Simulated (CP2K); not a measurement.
# CuCOF (SMILES [O+]#[C-]->[Cu][F]): a chain of runs

Aim: a geometry optimisation (GFN1-xTB), then vibrational wavenumbers of CuCOF. 

Program for the calculation: CP2K 2026.2.

4 further runs of the same task are left out: 1 that didn't finish, 3 set aside as unsound or not needed.

## (1) The structure to begin with

CuCOF has 4 atoms, charge 0, and is taken as a singlet. As SMILES, `[O+]#[C-]->[Cu][F]`. All atoms were displaced at random from a relaxed shape. The run starts from this shape.

Bond lengths: Cu1–C2 1.681 Å, C2–O3 1.209 Å, Cu1–F4 1.657 Å. Angles: Cu1–C2–O3 177.4°, C2–Cu1–F4 178.0°.

## (2) A geometry optimisation at GFN1-xTB (run 1)

File job.inp:

```
&GLOBAL
 PROJECT job
 RUN_TYPE GEO_OPT
 PRINT_LEVEL LOW
&END

&FORCE_EVAL
 METHOD Quickstep
 &DFT
  &QS
   METHOD XTB
   EPS_DEFAULT 1.0E-10
   &XTB
    GFN_TYPE 1
    CHECK_ATOMIC_CHARGES F
   &END
  &END
  &POISSON
   PERIODIC NONE
   POISSON_SOLVER ANALYTIC
  &END
  # self-consistent field
  &SCF
   SCF_GUESS ATOMIC
   EPS_SCF 1.0E-07
   MAX_SCF 100
   ADDED_MOS 2
   &DIAGONALIZATION
    ALGORITHM STANDARD
   &END
   &MIXING
    METHOD BROYDEN_MIXING
    ALPHA 0.4
    NBUFFER 8
   &END
   &SMEAR ON
    METHOD FERMI_DIRAC
    ELECTRONIC_TEMPERATURE [K] 300
   &END
  &END
  &PRINT
   &MOMENTS
    PERIODIC F
    REFERENCE COM
    MAX_MOMENT 1
   &END
   &MULLIKEN OFF
   &END
   &HIRSHFELD OFF
   &END
  &END
 &END
 &SUBSYS
  # box in angstrom
  &CELL
   ABC 16.1 16.1 20.5
   PERIODIC NONE
  &END
  &COORD
   Cu    -0.050081     0.040409    -0.740761
   C      0.015755     0.021527     0.938844
   O      0.046844    -0.045103     2.145816
   F     -0.074175     0.019880    -2.397765
  &END
  &TOPOLOGY
   &CENTER_COORDINATES
   &END
  &END
 &END
&END

&MOTION
 &GEO_OPT
  OPTIMIZER BFGS
  MAX_ITER 100
  MAX_FORCE 1.0E-04
  RMS_FORCE 6.7E-05
 &END
 # extra output
 &PRINT
  &TRAJECTORY
   &EACH
    GEO_OPT 1
   &END
  &END
  &FORCES ON
   &EACH
    GEO_OPT 1
   &END
  &END
  &RESTART OFF
  &END
  &RESTART_HISTORY OFF
  &END
 &END
&END
```

On the command line:

```bash
$ OMP_NUM_THREADS=1 cp2k.psmp job.inp > job.out
```

Output:

```text
CP2K| version string:                                       CP2K version 2026.2
[...]
 GLOBAL| Method name                                                        CP2K
[...]
 GLOBAL| Run type                                                        GEO_OPT
[...]
                             - Atoms:                                          4
[...]
                             - Spherical basis functions:                     21
[...]
 Number of electrons:                                                         28
[...]
 *** WARNING in qs_mo_occupation.F:754 :: Fermi-Dirac smearing includes ***
 *** the last MO => Add more MOs for proper smearing.                   ***
     1 NoMix/Diag. 0.40E+00    0.0     1.48675229       -16.1114416459 -1.61E+01
 *** WARNING in qs_mo_occupation.F:754 :: Fermi-Dirac smearing includes ***
 *** the last MO => Add more MOs for proper smearing.                   ***
[...]
 *** WARNING in qs_mo_occupation.F:754 :: Fermi-Dirac smearing includes ***
 *** the last MO => Add more MOs for proper smearing.                   ***
[...]
 *** WARNING in qs_mo_occupation.F:754 :: Fermi-Dirac smearing includes ***
 *** the last MO => Add more MOs for proper smearing.                   ***
[...]
 *** WARNING in qs_mo_occupation.F:754 :: Fermi-Dirac smearing includes ***
 *** the last MO => Add more MOs for proper smearing.                   ***
[...]
 *** WARNING in qs_mo_occupation.F:754 :: Fermi-Dirac smearing includes ***
 *** the last MO => Add more MOs for proper smearing.                   ***
[...]
  *** SCF run converged in    88 steps ***
[...]
 ENERGY| Total FORCE_EVAL ( QS ) energy [hartree]            -16.402453693753063
[...]
 OPT| Step number                                                              0
[...]
 OPT| Total energy [hartree]                                      -16.4024536938
[...]
 OPT| Step number                                                             12
[...]
 OPT| Total energy [hartree]                                      -16.4167797070
[...]
 OPT| Step number                                                             13
[...]
 OPT| Total energy [hartree]                                      -16.4167799439
[...]
 ***                    GEOMETRY OPTIMIZATION COMPLETED                      ***
[...]
    15 Broy./Diag. 0.40E+00    0.0     0.00000001       -16.4167803155  2.43E-07
  *** SCF run converged in    15 steps ***
[...]
  Fermi energy:                                                -0.37323398443694
[...]
 TB_DIPOLE| Moment [Debye]          0.07193172      -0.03463816       2.59507790
 TB_DIPOLE| Derivative [a.u.]       0.00000000       0.00000000       0.00000000
 ENERGY| Total FORCE_EVAL ( QS ) energy [hartree]            -16.416780315474728
[...]
```

Wall time 0.6 s (1 thread of Arm Neoverse V2, shared host).

Step by step:

```
step  energy from the first frame kept (eV)  largest force (eV/Å)
   1                                 0.0000                3.0173
   2                                -0.0575                0.9408
   3                                -0.0735                0.4101
   4                                -0.0784                0.1136
   5                                -0.0787                0.0954
   6                                -0.0788                0.0519
   7                                -0.0789                0.0104
   8                                -0.0789                0.0228
   9                                -0.0790                0.0376
  10                                -0.0790                0.0419
  11                                -0.0790                0.0296
  12                                -0.0791                0.0103
  13                                -0.0791                0.0022
  14                                -0.0791                0.0022
```

After the run. Bond lengths: Cu1–C2 1.802 Å, C2–O3 1.135 Å, Cu1–F4 1.702 Å. Angles: Cu1–C2–O3 180.0°, C2–Cu1–F4 180.0°.

## (3) The harmonic vibrations at GFN1-xTB (run 2)

File molecule.xyz:

```xyz
4

Cu     8.027565     8.071281     9.603477
C      8.076816     8.047760    11.404781
O      8.108474     8.033670    12.539255
F      7.980150     8.093390     7.902519
```

File run.py:

```python
import numpy as np
from ase.io import read
from ase.calculators.cp2k import CP2K
from ase.vibrations import Vibrations
from ase.thermochemistry import IdealGasThermo

atoms = read("molecule.xyz")
atoms.set_cell([16.1, 16.1, 20.6])
atoms.center()
cp2k_input = """
&FORCE_EVAL
  METHOD QS
  &DFT
    CHARGE 0
    MULTIPLICITY 1
    &QS
      METHOD XTB
      EPS_DEFAULT 1.0E-10
      &XTB
        GFN_TYPE 1
        CHECK_ATOMIC_CHARGES F
      &END XTB
    &END QS
    &POISSON
      PERIODIC NONE
      POISSON_SOLVER ANALYTIC
    &END POISSON
    &SCF
      SCF_GUESS ATOMIC
      EPS_SCF 1.0E-08
      MAX_SCF 100
      ADDED_MOS 2
      &DIAGONALIZATION
        ALGORITHM STANDARD
      &END DIAGONALIZATION
      &MIXING
        METHOD BROYDEN_MIXING
        ALPHA 0.4
        NBUFFER 8
      &END MIXING
      &SMEAR ON
        METHOD FERMI_DIRAC
        ELECTRONIC_TEMPERATURE [K] 300
      &END SMEAR
    &END SCF
    &PRINT
      &MOMENTS
        PERIODIC F
        REFERENCE COM
        MAX_MOMENT 1
      &END MOMENTS
      &MULLIKEN OFF
      &END MULLIKEN
      &HIRSHFELD OFF
      &END HIRSHFELD
    &END PRINT
  &END DFT
  &SUBSYS
  &END SUBSYS
&END FORCE_EVAL
"""
calculator = CP2K(command="cp2k.psmp -s", label="mol", inp=cp2k_input, basis_set=None, basis_set_file=None, potential_file=None, pseudo_potential=None, xc=None, cutoff=None, max_scf=None, charge=None, uks=False,
            force_eval_method=None, print_level="LOW", poisson_solver=None, stress_tensor=False)
atoms.calc = calculator
energy = atoms.get_potential_energy()
print(f"energy {energy:.6f} eV")
vib = Vibrations(atoms, delta=0.005)
vib.run()
vib.summary()
modes = vib.get_energies()[-7:]
thermo = IdealGasThermo(vib_energies=modes, potentialenergy=energy, atoms=atoms, geometry="linear", symmetrynumber=1, spin=0, ignore_imag_modes=True)
thermo.get_gibbs_energy(temperature=200, pressure=101325.0)
```

On the command line:

```bash
$ OMP_NUM_THREADS=1 python run.py
```

Output:

```text
energy -446.723298 eV
---------------------
  #    meV     cm^-1
---------------------
  0    0.0i      0.0i
  1    0.0i      0.0i
  2    0.0i      0.0i
  3    0.1       0.5
  4    0.1       0.6
  5    8.2      65.8
  6    8.2      65.8
  7   33.7     271.9
  8   33.7     271.9
  9   51.9     418.3
 10   78.1     629.8
 11  259.1    2089.5
---------------------
Zero-point energy: 0.236 eV
Enthalpy components at T = 200.00 K:
===============================
Enthalpy components at T = 200.00 K:
===============================
E_pot               -446.723 eV
E_ZPE                  0.236 eV
Cv_trans (0->T)        0.026 eV
Cv_rot (0->T)          0.017 eV
Cv_vib (0->T)          0.042 eV
-------------------------------
U                   -446.402 eV
===============================
(C_v -> C_p)           0.017 eV
-------------------------------
H                   -446.385 eV
===============================

Entropy components at T = 200.00 K and P = 101325.0 Pa:
=================================================
{"":15s}{"S":13s}     {"T*S:13s}
S_trans (1 bar)    0.0016504 eV/K        0.330 eV
S_rot              0.0007328 eV/K        0.147 eV
S_elec             0.0000000 eV/K        0.000 eV
S_vib              0.0004076 eV/K        0.082 eV
S (1 bar -> P)    -0.0000011 eV/K       -0.000 eV
-------------------------------------------------
S                  0.0027897 eV/K        0.558 eV
=================================================

Free energy components at T = 200.00 K and P = 101325.0 Pa:
=======================
    H       -446.385 eV
 -T*S         -0.558 eV
-----------------------
    G       -446.943 eV
=======================
```

mol.out:

```text
CP2K| version string:                                       CP2K version 2026.2
 CP2K| Input file name                                                   mol.inp

[... 25 lines left out ...]
 *** WARNING in qs_kind_types.F:2330 :: Information provided in the input ***
[... 166 lines left out ...]
  Electronic energy:                                            0.06734839135710
[... 28 lines left out ...]
  Step     Update method      Time    Convergence         Total energy    Change
[... 40 lines left out ...]
 TB_DIPOLE| Ref. Point [Bohr]      15.19205773      15.21900762      18.91775633
[... 51 lines left out ...]
  Fermi energy:                                                -0.37323465545590
[... 72 lines left out ...]
  Electronic energy:                                            0.06735293398248
[... 28 lines left out ...]
  Step     Update method      Time    Convergence         Total energy    Change
[... 26 lines left out ...]
  *** SCF run converged in    24 steps ***

  Core Hamiltonian energy:                                    -16.56916450884588
  Repulsive potential energy:                                   0.08787840096151
  Electronic energy:                                            0.06734535749971
  DFTB3 3rd order energy:
```

Wall time 1.9 s (1 thread of Arm Neoverse V2, shared host).

## (4) What came out

| quantity | value |
| --- | --- |
| run 1, GFN1-xTB: total energy at the end | -16.41678 Eh |
| run 1, GFN1-xTB: dipole moment (from atomic charges alone) | 2.60 D |
| run 1, GFN1-xTB: dispersion energy | -1.99 kJ/mol |
| run 2, GFN1-xTB: lowest harmonic wavenumber | 66 cm⁻¹ |
| run 2, GFN1-xTB: highest harmonic wavenumber | 2090 cm⁻¹ |
| run 2, GFN1-xTB: zero-point energy | 22.8 kJ/mol |
| run 2, GFN1-xTB: ideal-gas entropy at 200 K (symmetry number 1 as used) | 64.3 cal/(mol K) |

In words: The dipole (run 1, GFN1-xTB) comes from point charges on the atoms alone, without atomic dipoles, so it is partial. The optimisation (run 1, GFN1-xTB) took 13 steps and changed the energy by -0.390 eV. All 7 modes (run 2, GFN1-xTB) are real, so the shape is a minimum at this level.
